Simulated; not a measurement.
# Sm2ZnTe3: from a guess to a relaxed structure

Where does this trial cell of Sm2ZnTe3 go when cell and atoms are let free?

Program: an electronic-structure code. Level of theory: DFT PBE, scalar-relativistic, plane waves, PAW; 4f electrons in the core of a trivalent norm-conserving potential. These are calculated values, not measurements.

## Step 1: The system as given

It takes space group P6/mmm (No. 191, hexagonal). The conventional cell has a = 6.318 Å, b = 6.318 Å, c = 6.041 Å, α = 90.00°, β = 90.00°, γ = 120.00°. Around Sm (site symmetry -6m2) lie 2 Te at 3.02 Å. Zn (site symmetry 6/mmm) is surrounded by 2 Te at 3.02 Å. Te (site symmetry -6m2) has 2 Sm at 3.02 Å in its first shell of neighbours. Te (site symmetry 6/mmm) is surrounded by 2 Zn at 3.02 Å.

Coordinates:

```xyz
6
Lattice="6.3180 0.0000 0.0000 -3.1590 5.4716 0.0000 0.0000 0.0000 6.0405" Properties=species:S:1:pos:R:3 pbc="T T T"
Sm    0.0000    3.6477    0.0000
Sm    3.1590    1.8239    0.0000
Zn    0.0000    0.0000    0.0000
Te    0.0000    3.6477    3.0203
Te    3.1590    1.8239    3.0203
Te    0.0000    0.0000    3.0203
```

A structure generator made this guess: random cell by space group and Wyckoff sites (P6/mmm, No. 191). Its size is a rough estimate.

## Step 2: Probe: one point on a coarse mesh

input.yaml

```yaml
crystal:
  lattice:
    - [6.31801022, 0.0, 0.0]
    - [-3.15900511, 5.47155735, 0.0]
    - [0.0, 0.0, 6.04051331]
  atoms:
    - { symbol: Sm, position: [0.33333333, 0.66666667, 0.0] }
    - { symbol: Sm, position: [0.66666667, 0.33333333, 0.0] }
    - { symbol: Zn, position: [0.0, 0.0, 0.0] }
    - { symbol: Te, position: [0.33333333, 0.66666667, 0.5] }
    - { symbol: Te, position: [0.66666667, 0.33333333, 0.5] }
    - { symbol: Te, position: [0.0, 0.0, 0.5] }
basis:
  ecutwfc: 690
kpoints:
  mp_grid: { grid: [3, 3, 4] }
hamiltonian:
  xc: pbe
  pseudopotentials:
    kind: paw
    paw: { Sm: "pseudopotentials/pbe/nc/lanthanide_3plus/Sm.nc.paw" }
scf:
  occupations: { method: gaussian, width: 0.1 }
  lower_state_search: "off"
output:
  forces: true
  stress: true
  eigenvalues: true
```

Run with:

```sh
$ dft run input.yaml --threads 1 --pin off --max-ram 2560MiB --backend cpu --events-out ev --progress --plain --runs-dir out
```

Standard output, shortened:

```text
[...]
SCF converged after 11 iterations
Free energy (F): -26439.093032 eV
[...]
E sigma→0 (E₀):  -26439.069008 eV
Entropy (-TS):   -0.048048 eV (-8.008 meV/atom)
Fermi energy:    8.139396 eV
[...]
--- Forces (eV/Å), atoms counted from 1 ---
  atom   1  Sm     0.00000000     0.00000000    -0.00000000
  atom   2  Sm    -0.00000000    -0.00000000     0.00000000
  atom   3  Zn     0.00000000     0.00000000     0.00000000
  atom   4  Te    -0.00000000    -0.00000000     0.00000000
  atom   5  Te     0.00000000     0.00000000    -0.00000000
  atom   6  Te    -0.00000000    -0.00000000     0.00000000
[...]
--- Stress (GPa, compression-positive) ---
       -3.242215       0.000000       0.000000
        0.000000      -3.242215      -0.000000
        0.000000      -0.000000      -0.144072
  P = ⅓ Tr σ = -2.2095 GPa (-22.095 kbar)
--- Band table (eV; the first three rows and the last of 9) ---
[...]
```

It took 15 s on 1 thread of Arm Neoverse V1, shared host; peak memory 0.64 GiB.

From the probe: pressure -2.2 GPa, largest force 0.00 eV/Å, gap on this mesh none (metal). A cheap, loose relaxation comes first.

## Step 3: Rough relaxation on the coarse mesh

Changes to input.yaml since step 2:

```diff
@@ -28 +28,6 @@
   eigenvalues: true
+relax:
+  adjacent_minimum: "off"
+  f_tol: 0.04
+  max_steps: 70
+  cell: { stress_tol: 0.4 }
```

Run with:

```sh
$ dft run input.yaml --threads 1 --pin off --max-ram 2560MiB --backend cpu --events-out ev --progress --plain --runs-dir out
```

Standard output:

```text
Warning: RAYON_NUM_THREADS=1 ignored (pool sized by the plan → 1); use --threads N
Sm: read from a norm-conserving record beside PAW files; such a site has no one-centre terms, and under a hybrid no exact exchange with its core (scaled_semilocal), whatever hamiltonian.pseudopotentials.frozen_core_exchange says
Engine: dft, aarch64-unknown-linux-gnu
Pseudopotentials: kind: paw
Pseudopotential: Sm, nc, valence charge 11, recommended cutoff 680.284656 eV (normal), <dir>
Pseudopotential: Zn, paw, valence charge 12, recommended cutoff 420 eV (normal), Zn.paw
Pseudopotential: Te, paw, valence charge 16, recommended cutoff 420 eV (normal), Te.paw
Functional definition: PBE
  parameter kappa = 0.804
  parameter beta = 0.06672455060314922
  exchange = pbe_x(kappa = kappa, mu = beta*pi^2/3)
  correlation = pbe_c(beta = beta)
Crystal: 6 atoms, lattice volume = 208.817 Å³
Basis set: ecut = 690 eV, 8623 PW (Γ), exchange–correlation on 120×120×108 points (8 copies of the dense FFT grid, shifted against one another)
Bands: 50, of which v1, the nominal top of the filled ones, is band 41 counted from 1 (40 counted from 0)
Symmetry: 24 space group operations
Space group: P6/mmm (ITA 191), of the structure as read, at distance tolerance 5.9e-5 Å
k-points: 9 of 36
Non-local potential: Sm, projectors of the file, l = 0: 2, l = 1: 2, l = 2: 2, l = 3: 1
Non-local potential: Zn, projectors of the file, l = 0: 2, l = 1: 2, l = 2: 3, l = 3: 1
Non-local potential: Te, projectors of the file, l = 0: 2, l = 1: 2, l = 2: 2, l = 3: 2
PAW form: soft (Blöchl's): semilocal exchange-correlation on the pseudo side does not see the compensation charge
PAW one-centre angular grid: Zn, 590 points (default); XC on 64 Gauss nodes
PAW one-centre angular grid: Te, 590 points (default); XC on 64 Gauss nodes
Initial density: superposition of atomic densities (chi_scale 0.1, normalization cell, long waves kept (reshape's long-wave potential 0.02 eV rms))
Initial wavefunctions: pseudopotential atomic-orbital guess
Functional: x = pbe(κ = 0.804, μ = 0.2195149727645171), c = pbe(β = 0.06672455060314922)
SCF iter   1: F=—  HF=-26447.160505 eV  |F-HF|=—  |Δ(HF+E_count)|=         —  Δρ=7.36e-2  dr2=6.81e1  ethr=3.10e-3  ⟨swp⟩=6.8  Hψ=1916  notcnv=0
preconditioner: auto → Resta (q_TF=auto, 2.335 Å⁻¹)  ε∞=8.2  [insulator: Δε(μ)=0.230 eV  Ē_g=5.737 eV  σ=0.100 eV  W_gap=0.87  n_scr=46 (ndim 8)  ℏωp=15.4 eV  f_vac=0.000  D(μ)=1.01/eV (n_scr^D=0)  ε∞_Penn≈8.2]
SCF iter   2: F=—  HF=-26439.429248 eV  |F-HF|=—  |Δ(HF+E_count)|=    7.73e0  Δρ=1.71e-2  dr2=2.04e0  ethr=3.10e-3  ⟨swp⟩=5.0  Hψ=1091  notcnv=0  defer=16
preconditioner: auto → Kerker (q_TF=auto, 2.335 Å⁻¹)  [metal: Δε(μ)=0.010 eV  Ē_g=6.641 eV  σ=0.100 eV  W_gap=0.06  n_scr=46 (ndim 8)  ℏωp=15.4 eV  f_vac=0.000  D(μ)=10.84/eV (n_scr^D=94)]
SCF iter   3: F=—  HF=-26439.149852 eV  |F-HF|=—  |Δ(HF+E_count)|=   2.79e-1  Δρ=9.43e-3  dr2=3.19e-1  ethr=2.48e-3  ⟨swp⟩=2.8  Hψ=580  notcnv=0  defer=21
SCF iter   4: F=—  HF=-26439.101448 eV  |F-HF|=—  |Δ(HF+E_count)|=   4.84e-2  Δρ=4.71e-3  dr2=8.68e-2  ethr=3.89e-4  ⟨swp⟩=1.9  Hψ=555  notcnv=0  defer=21
SCF iter   5: F=—  HF=-26439.098263 eV  |F-HF|=—  |Δ(HF+E_count)|=   3.18e-3  Δρ=2.65e-3  dr2=1.01e-2  ethr=1.06e-4  ⟨swp⟩=2.0  Hψ=673  notcnv=0  defer=21
SCF iter   6: F=—  HF=-26439.092955 eV  |F-HF|=—  |Δ(HF+E_count)|=   5.31e-3  Δρ=8.97e-4  dr2=3.46e-3  ethr=1.23e-5  ⟨swp⟩=2.7  Hψ=719  notcnv=0  defer=19
SCF iter   7: F=—  HF=-26439.092956 eV  |F-HF|=—  |Δ(HF+E_count)|=   7.77e-7  Δρ=2.68e-4  dr2=3.61e-4  ethr=4.22e-6  ⟨swp⟩=2.0  Hψ=588  notcnv=0  defer=19
SCF iter   8: F=—  HF=-26439.092917 eV  |F-HF|=—  |Δ(HF+E_count)|=   3.88e-5  Δρ=9.46e-5  dr2=4.64e-5  ethr=4.40e-7  ⟨swp⟩=2.0  Hψ=569  notcnv=0  defer=19
SCF iter   9: F=—  HF=-26439.093033 eV  |F-HF|=—  |Δ(HF+E_count)|=   1.16e-4  Δρ=3.97e-5  dr2=7.33e-6  ethr=5.66e-8  ⟨swp⟩=2.2  Hψ=589  notcnv=0  defer=19
SCF iter  10: F=—  HF=-26439.093032 eV  |F-HF|=—  |Δ(HF+E_count)|=   9.82e-7  Δρ=8.09e-6  dr2=2.38e-7  ethr=8.94e-9  ⟨swp⟩=2.0  Hψ=605  notcnv=0  defer=19
SCF iter  11: F=-26439.093032 eV  HF=-26439.093032 eV  |F-HF|=1.67e-8  |Δ(HF+E_count)|=   1.08e-8  Δρ=4.26e-6  dr2=5.26e-8  ethr=1.22e-10  ⟨swp⟩=13.8  Hψ=2414  notcnv=0
SCF 1 converged in 11 iterations: F = -26439.093032 eV  dr2 = 5.26e-8
relax step   1: F+E_penalty+E_count = -26439.09303200 eV  Δ(F+E_penalty+E_count) = +0.000e0 eV  max|allowed force component| = 5.392e-17 eV/Å  Δτ_max = 0.0000 Å  P = -2.209 GPa  Ω = 208.817 Å³  (11 SCF iters, dr2 threshold 1.00e-7 eV, accepted)
Crystal: 6 atoms, lattice volume = 191.312 Å³
Basis set: ecut = 690 eV, 7831 PW (Γ), exchange–correlation on 120×120×108 points (8 copies of the dense FFT grid, shifted against one another)
Initial density: handed on by an earlier stage of this run
Initial wavefunctions: those handed on with the density
iter 1 solved again at ethr=2.35e-3 eV; its pass at ethr=3.10e-3 eV (dr2=1.93e0 eV) is discarded
SCF iter   1: F=—  HF=-26439.621094 eV  |F-HF|=—  |Δ(HF+E_count)|=         —  Δρ=1.23e-2  dr2=1.93e0  ethr=2.35e-3  ⟨swp⟩=1.0  Hψ=2466  notcnv=0
preconditioner: auto → Resta (q_TF=auto, 2.369 Å⁻¹)  ε∞=7.4  [insulator: Δε(μ)=0.104 eV  Ē_g=6.344 eV  σ=0.100 eV  W_gap=0.54  n_scr=40 (ndim 8)  ℏωp=16.1 eV  f_vac=0.000  D(μ)=7.41/eV (n_scr^D=70)  ε∞_Penn≈7.4]
SCF iter   2: F=—  HF=-26439.392792 eV  |F-HF|=—  |Δ(HF+E_count)|=   2.28e-1  Δρ=2.75e-3  dr2=7.54e-2  ethr=2.35e-3  ⟨swp⟩=2.7  Hψ=555  notcnv=0
SCF iter   3: F=—  HF=-26439.381601 eV  |F-HF|=—  |Δ(HF+E_count)|=   1.12e-2  Δρ=1.40e-3  dr2=1.32e-2  ethr=9.19e-5  ⟨swp⟩=2.0  Hψ=675  notcnv=0  defer=3
SCF iter   4: F=—  HF=-26439.379290 eV  |F-HF|=—  |Δ(HF+E_count)|=   2.31e-3  Δρ=1.18e-3  dr2=1.81e-3  ethr=1.61e-5  ⟨swp⟩=2.0  Hψ=616  notcnv=0  defer=3
SCF iter   5: F=—  HF=-26439.378288 eV  |F-HF|=—  |Δ(HF+E_count)|=   1.00e-3  Δρ=2.04e-4  dr2=6.62e-5  ethr=2.21e-6  ⟨swp⟩=2.1  Hψ=586  notcnv=0  defer=3
SCF iter   6: F=—  HF=-26439.378400 eV  |F-HF|=—  |Δ(HF+E_count)|=   1.11e-4  Δρ=6.55e-5  dr2=1.05e-5  ethr=8.07e-8  ⟨swp⟩=2.3  Hψ=707  notcnv=0  defer=3
SCF iter   7: F=-26439.378402 eV  HF=-26439.378402 eV  |F-HF|=2.35e-9  |Δ(HF+E_count)|=   2.06e-6  Δρ=9.54e-6  dr2=1.96e-7  ethr=7.32e-10  ⟨swp⟩=10.3  Hψ=2578  notcnv=0
SCF 2 converged in 7 iterations: F = -26439.378402 eV  dr2 = 1.96e-7
relax step   2: F+E_penalty+E_count = -26439.37840161 eV  Δ(F+E_penalty+E_count) = -2.854e-1 eV  max|allowed force component| = 1.541e-16 eV/Å  Δτ_max = 0.0000 Å  P = -0.533 GPa  Ω = 191.312 Å³  energy of the carried Pulay correction = +1.125e-4 eV  (7 SCF iters, dr2 threshold 6.00e-7 eV, accepted)
Crystal: 6 atoms, lattice volume = 176.856 Å³
Basis set: ecut = 690 eV, 7239 PW (Γ), exchange–correlation on 120×120×108 points (8 copies of the dense FFT grid, shifted against one another)
SCF iter   1: F=—  HF=-26439.726193 eV  |F-HF|=—  |Δ(HF+E_count)|=         —  Δρ=1.64e-2  dr2=3.20e0  ethr=3.10e-3  ⟨swp⟩=11.0  Hψ=2018  notcnv=0
preconditioner: auto → Resta (q_TF=auto, 2.400 Å⁻¹)  ε∞=7.4  [insulator: Δε(μ)=0.106 eV  Ē_g=6.606 eV  σ=0.100 eV  W_gap=0.51  n_scr=40 (ndim 8)  ℏωp=16.8 eV  f_vac=0.000  D(μ)=4.64/eV (n_scr^D=22)  ε∞_Penn≈7.4]
SCF iter   2: F=—  HF=-26439.298240 eV  |F-HF|=—  |Δ(HF+E_count)|=   4.28e-1  Δρ=3.80e-3  dr2=1.11e-1  ethr=3.10e-3  ⟨swp⟩=2.9  Hψ=637  notcnv=0  defer=9
preconditioner: auto → Kerker (q_TF=auto, 2.400 Å⁻¹)  [metal: Δε(μ)=0.090 eV  Ē_g=6.778 eV  σ=0.100 eV  W_gap=0.44  n_scr=40 (ndim 8)  ℏωp=16.8 eV  f_vac=0.000  D(μ)=8.07/eV (n_scr^D=70)]
SCF iter   3: F=—  HF=-26439.283838 eV  |F-HF|=—  |Δ(HF+E_count)|=   1.44e-2  Δρ=2.03e-3  dr2=1.32e-2  ethr=1.35e-4  ⟨swp⟩=2.0  Hψ=630  notcnv=0  defer=13
SCF iter   4: F=—  HF=-26439.282436 eV  |F-HF|=—  |Δ(HF+E_count)|=   1.40e-3  Δρ=1.47e-3  dr2=8.78e-3  ethr=1.61e-5  ⟨swp⟩=2.0  Hψ=604  notcnv=0  defer=13
SCF iter   5: F=—  HF=-26439.280589 eV  |F-HF|=—  |Δ(HF+E_count)|=   1.85e-3  Δρ=4.65e-4  dr2=1.80e-3  ethr=1.07e-5  ⟨swp⟩=2.0  Hψ=619  notcnv=0  defer=13
SCF iter   6: F=—  HF=-26439.280400 eV  |F-HF|=—  |Δ(HF+E_count)|=   1.88e-4  Δρ=2.29e-4  dr2=3.67e-4  ethr=2.19e-6  ⟨swp⟩=2.0  Hψ=613  notcnv=0  defer=13
SCF iter   7: F=—  HF=-26439.280485 eV  |F-HF|=—  |Δ(HF+E_count)|=   8.45e-5  Δρ=4.93e-5  dr2=7.58e-6  ethr=4.47e-7  ⟨swp⟩=1.9  Hψ=537  notcnv=0  defer=13
SCF iter   8: F=—  HF=-26439.280485 eV  |F-HF|=—  |Δ(HF+E_count)|=   1.43e-7  Δρ=1.92e-5  dr2=1.55e-6  ethr=9.25e-9  ⟨swp⟩=2.2  Hψ=805  notcnv=0  defer=13
SCF iter   9: F=—  HF=-26439.280485 eV  |F-HF|=—  |Δ(HF+E_count)|=   4.65e-8  Δρ=9.23e-6  dr2=8.06e-7  ethr=7.32e-10  ⟨swp⟩=13.2  Hψ=2386  notcnv=0
SCF iter  10: F=-26439.280485 eV  HF=-26439.280485 eV  |F-HF|=3.75e-9  |Δ(HF+E_count)|=   8.67e-8  Δρ=1.35e-6  dr2=6.58e-9  ethr=7.32e-10  ⟨swp⟩=4.7  Hψ=1532  notcnv=0
SCF 3 converged in 10 iterations: F = -26439.280485 eV  dr2 = 6.58e-9
relax step   3: F+E_penalty+E_count = -26439.28048460 eV  Δ(F+E_penalty+E_count) = +9.792e-2 eV  max|allowed force component| = 1.110e-16 eV/Å  Δτ_max = 0.0000 Å  P = +1.500 GPa  Ω = 176.856 Å³  energy of the carried Pulay correction = +2.101e-4 eV  (10 SCF iters, dr2 threshold 6.00e-7 eV, rejected (line search))
[... 16 lines left out ...]
relax step   4: F+E_penalty+E_count = -26439.42213233 eV  Δ(F+E_penalty+E_count) = -4.373e-2 eV  max|allowed force component| = 1.064e-16 eV/Å  Δτ_max = 0.0000 Å  P = -0.171 GPa  Ω = 186.968 Å³  energy of the carried Pulay correction = +1.404e-4 eV  (11 SCF iters, accepted)
[... 10 lines left out ...]
relax step   5: F+E_penalty+E_count = -26439.42279038 eV  Δ(F+E_penalty+E_count) = -6.581e-4 eV  max|allowed force component| = 8.329e-17 eV/Å  Δτ_max = 0.0000 Å  P = -0.004 GPa  Ω = 186.335 Å³  energy of the carried Pulay correction = +1.451e-4 eV  (5 SCF iters, dr2 threshold 4.48e-7 eV, accepted)
Basis set: ecut = 690 eV, 7641 PW (Γ), exchange–correlation on 108×108×108 points (8 copies of the dense FFT grid, shifted against one another)
Initial wavefunctions: pseudopotential atomic-orbital guess (no wavefunctions were taken with the density)
iter 1 solved again at ethr=1.33e-7 eV; its pass at ethr=3.10e-3 eV (dr2=1.09e-4 eV) is discarded
SCF iter   1: F=—  HF=-26439.422666 eV  |F-HF|=—  |Δ(HF+E_count)|=         —  Δρ=2.40e-5  dr2=3.80e-7  ethr=1.33e-7  ⟨swp⟩=4.7  Hψ=3368  notcnv=0
preconditioner: auto → Resta (q_TF=auto, 2.379 Å⁻¹)  ε∞=7.2  [insulator: Δε(μ)=0.170 eV  Ē_g=6.576 eV  σ=0.100 eV  W_gap=0.56  n_scr=40 (ndim 8)  ℏωp=16.3 eV  f_vac=0.000  D(μ)=7.03/eV (n_scr^D=58)  ε∞_Penn≈7.2]
SCF iter   2: F=—  HF=-26439.422674 eV  |F-HF|=—  |Δ(HF+E_count)|=   8.09e-6  Δρ=1.34e-5  dr2=1.63e-7  ethr=4.64e-10  ⟨swp⟩=2.9  Hψ=880  notcnv=0
SCF iter   3: F=—  HF=-26439.422676 eV  |F-HF|=—  |Δ(HF+E_count)|=   1.66e-6  Δρ=6.36e-6  dr2=5.08e-8  ethr=1.99e-10  ⟨swp⟩=2.0  Hψ=577  notcnv=0
SCF iter   4: F=-26439.422676 eV  HF=-26439.422676 eV  |F-HF|=3.43e-8  |Δ(HF+E_count)|=   1.26e-8  Δρ=1.73e-6  dr2=2.28e-9  ethr=4.68e-12  ⟨swp⟩=6.7  Hψ=2308  notcnv=0
SCF 6 converged in 4 iterations: F = -26439.422676 eV  dr2 = 2.28e-9
relax step   6: F+E_penalty+E_count = -26439.42267592 eV  Δ(F+E_penalty+E_count) = +1.145e-4 eV  max|allowed force component| = 8.172e-17 eV/Å  Δτ_max = 0.0000 Å  P = -0.004 GPa  Ω = 186.335 Å³  stress off target by 1.95e-2 GPa  SCF on the basis re-selected at this cell (its energy is not comparable with the rows above)  (4 SCF iters)
basis re-selected at this cell: Δ(F+E_penalty+E_count) = +1.145e-4 eV, ΔP = +0.000 GPa vs the last step (what re-selecting the basis moved, of the pressure what is left beyond the Pulay correction that the steps carried, after the strain that the cell walked since its last selection, with what the two solves' SCF thresholds leave and, on support functions, any second-order correction that the steps lacked; it is no measure of the basis error at this ecutwfc). The dense FFT grid was sized anew with the basis: this SCF ran on 54×54×54 points, the steps before it on 60×60×54, so part of this shift can come from that change (see relax.cell in the input reference). This SCF's stress stands 1.95e-2 GPa from its target on what of the cell is left free (relax.cell.stress_tol is 4.00e-1 GPa) and its largest allowed force component is 8.17e-17 eV/Å (relax.f_tol is 4.00e-2 eV/Å): within both
SCF converged after 4 iterations
Free energy (F): -26439.422676 eV
Harris-Foulkes:  -26439.422676 eV  (|F-HF|=3.43e-8)
Internal energy: -26439.387536 eV  (E = F + TS)
E sigma→0 (E₀):  -26439.405106 eV
Entropy (-TS):   -0.035140 eV (-5.857 meV/atom)
Fermi energy:    9.493100 eV
--- Per-component energies (eV) ---
  E_band       = -925.286499
  E_kinetic    = 1188.082775
  E_local      = -6608.712368  (includes V_loc(G=0)·N_el)
  E_nonlocal   = -253.607923
  E_hartree    = 3508.508492
  E_xc         = -1051.288335
  E_vxc        = -735.120809  (∫ρ·V_xc dr)
  E_paw        = -15812.370934  (= ΣΔE_a)
  E_vpaw       = -1532.942221  (= ΣTr[D̂ρ^β])
  E_aug_tail   = 0.000160  (compensation charges beyond the density's cutoff)
  E_ewald      = -7409.999403
  E_smearing   = -0.035140  (= −TS)
  E_closure    = -0.000000  (closes the sum)
  Σ components = -26439.422676   (vs F -26439.422676, Δ=0.00e0)
--- Forces (eV/Å), atoms counted from 1 ---
  atom   1  Sm     0.00000000     0.00000000    -0.00000000
  atom   2  Sm     0.00000000    -0.00000000     0.00000000
  atom   3  Zn     0.00000000     0.00000000     0.00000000
  atom   4  Te    -0.00000000    -0.00000000     0.00000000
  atom   5  Te     0.00000000     0.00000000    -0.00000000
  atom   6  Te     0.00000000     0.00000000     0.00000000
  max |Σ_I F_I| component: 9.25e-18 eV/Å
--- Stress (GPa, compression-positive) ---
        0.004256       0.000000       0.000000
        0.000000       0.004256      -0.000000
        0.000000      -0.000000      -0.019491
  P = ⅓ Tr σ = -0.0037 GPa (-0.037 kbar)
--- Band table (eV; the first three rows and the last of 9) ---
  k-point 0: bands = ["-32.1723", "-32.0846", "-27.4501", "-27.4501", "-27.4362", "-27.4362", "-27.4351", "-27.4351", "-27.4333", "-27.4332", "-27.4332", "-27.3425", "-27.3425", "-27.3377", "-27.3377", "-27.3274", "-27.3172", "-11.7767", "-11.7767", "-11.6365", "-11.5060", "-11.2876", "-11.2876", "-3.0472", "-0.6707", "-0.4872", "2.9471", "2.9471", "2.9504", "2.9519", "2.9519", "5.6664", "5.6991", "5.9638", "5.9638", "6.0003", "6.0003", "8.0706", "8.4000", "9.6501", "9.6501", "9.7704", "9.7704", "10.9657", "10.9657", "11.3458", "11.5035", "11.5035", "11.9679", "11.9829"]
  k-point 1: bands = ["-32.1719", "-32.0842", "-27.4501", "-27.4501", "-27.4362", "-27.4362", "-27.4351", "-27.4351", "-27.4333", "-27.4332", "-27.4332", "-27.3425", "-27.3425", "-27.3377", "-27.3377", "-27.3284", "-27.3183", "-11.7763", "-11.7763", "-11.6426", "-11.5085", "-11.2873", "-11.2873", "-2.9405", "-0.5263", "-0.4166", "2.8986", "2.9450", "2.9450", "2.9475", "2.9475", "4.4100", "5.8317", "5.8317", "6.0385", "6.0385", "6.3548", "7.3711", "8.2732", "9.3206", "9.3206", "10.2377", "10.2377", "11.0259", "11.0259", "11.5052", "11.5309", "11.5309", "12.5472", "12.5472"]
  k-point 2: bands = ["-32.1715", "-32.0837", "-27.4501", "-27.4501", "-27.4362", "-27.4362", "-27.4351", "-27.4351", "-27.4332", "-27.4332", "-27.4332", "-27.3425", "-27.3425", "-27.3377", "-27.3377", "-27.3295", "-27.3194", "-11.7758", "-11.7758", "-11.6486", "-11.5111", "-11.2870", "-11.2870", "-2.8285", "-0.3687", "-0.3381", "2.8329", "2.9382", "2.9382", "2.9479", "2.9479", "3.8899", "5.7148", "5.7148", "5.9760", "6.0782", "6.0782", "6.6149", "9.0792", "9.0792", "9.2009", "10.6580", "10.6580", "11.2989", "11.2989", "11.4409", "11.4409", "12.1248", "12.4680", "13.3163"]
  k-point 8: bands = ["-32.1278", "-32.1278", "-27.4519", "-27.4515", "-27.4515", "-27.4351", "-27.4351", "-27.4303", "-27.4303", "-27.4290", "-27.4280", "-27.3429", "-27.3401", "-27.3401", "-27.3374", "-27.3241", "-27.3241", "-11.8395", "-11.5799", "-11.5799", "-11.5351", "-11.5351", "-11.2185", "-1.4769", "-1.4769", "-1.4450", "2.8409", "2.9248", "2.9248", "2.9437", "2.9437", "4.9584", "5.6516", "5.6516", "5.9349", "6.1987", "6.1987", "9.0402", "9.0402", "9.3839", "9.9008", "10.0984", "10.0984", "10.4788", "10.6556", "10.6556", "11.0423", "11.9734", "11.9734", "13.8108"]
--- Relaxed structure (5 steps of the walk, 4 accepted, 1 SCFs on fresh bases) ---
  F+E_penalty+E_count = -26439.42267592 eV   max|allowed force component| = 8.172e-17 eV/Å   (the final SCF, on the basis selected at the relaxed cell)
  cell:  # Å, volume = 186.3353 Å³
    - [5.942643672655152, 1.0938669374269839e-33, -4.10200101535119e-33]
    - [-2.971321836327576, 5.146480386158218, 2.051000507675595e-33]
    - [-4.444745996811638e-33, 0.0, 6.092634203137588]
  atoms:
    - { symbol: Sm, position: [0.3333333333333333, 0.6666666666666666, -3.188354773093341e-35] }
    - { symbol: Sm, position: [0.6666666666666666, 0.3333333333333333, -3.1883547730933377e-35] }
    - { symbol: Zn, position: [1.2299709537194597e-34, 6.013151486191353e-35, 1.1192453734713085e-34] }
    - { symbol: Te, position: [0.3333333333333333, 0.6666666666666666, 0.5] }
    - { symbol: Te, position: [0.6666666666666666, 0.3333333333333333, 0.5] }
    - { symbol: Te, position: [9.252803037450662e-35, 9.826369501824894e-35, 0.5] }
```

Run time: 88 s. Hardware: 1 thread of Arm Neoverse V1, shared host; peak memory 0.66 GiB.

Step by step:

```csv
step,E - E(step 1) (eV/cell),largest force component (eV/Å),pressure (GPa),volume (Å³)
1,0.0000,0.0000,-2.21,208.82
2,-0.2854,0.0000,-0.53,191.31
3,-0.1875,0.0000,1.50,176.86
4,-0.3291,0.0000,-0.17,186.97
5,-0.3298,0.0000,0.00,186.34
6,-0.3296,0.0000,0.00,186.34
```

Step 1 is the start. Step 6 repeats the geometry before it on a plane-wave basis chosen anew for that cell, so its energy need not be comparable with the rows above. Step 3 was tried and not accepted.

|  | before | after | change |
| --- | --- | --- | --- |
| a (Å) | 6.318 | 5.943 | -5.9 % |
| b (Å) | 6.318 | 5.943 | -5.9 % |
| c (Å) | 6.041 | 6.093 | +0.9 % |
| volume (Å³/atom) | 34.80 | 31.06 | -10.8 % |
| shortest distance (Å) | 3.020 | 3.046 | +0.9 % |
| space group (0.01 Å) | P6/mmm | P6/mmm | same |

The run keeps the 24 symmetry operations of the start, so it could not have lowered the symmetry.

(Continued in part 2 of 2.)
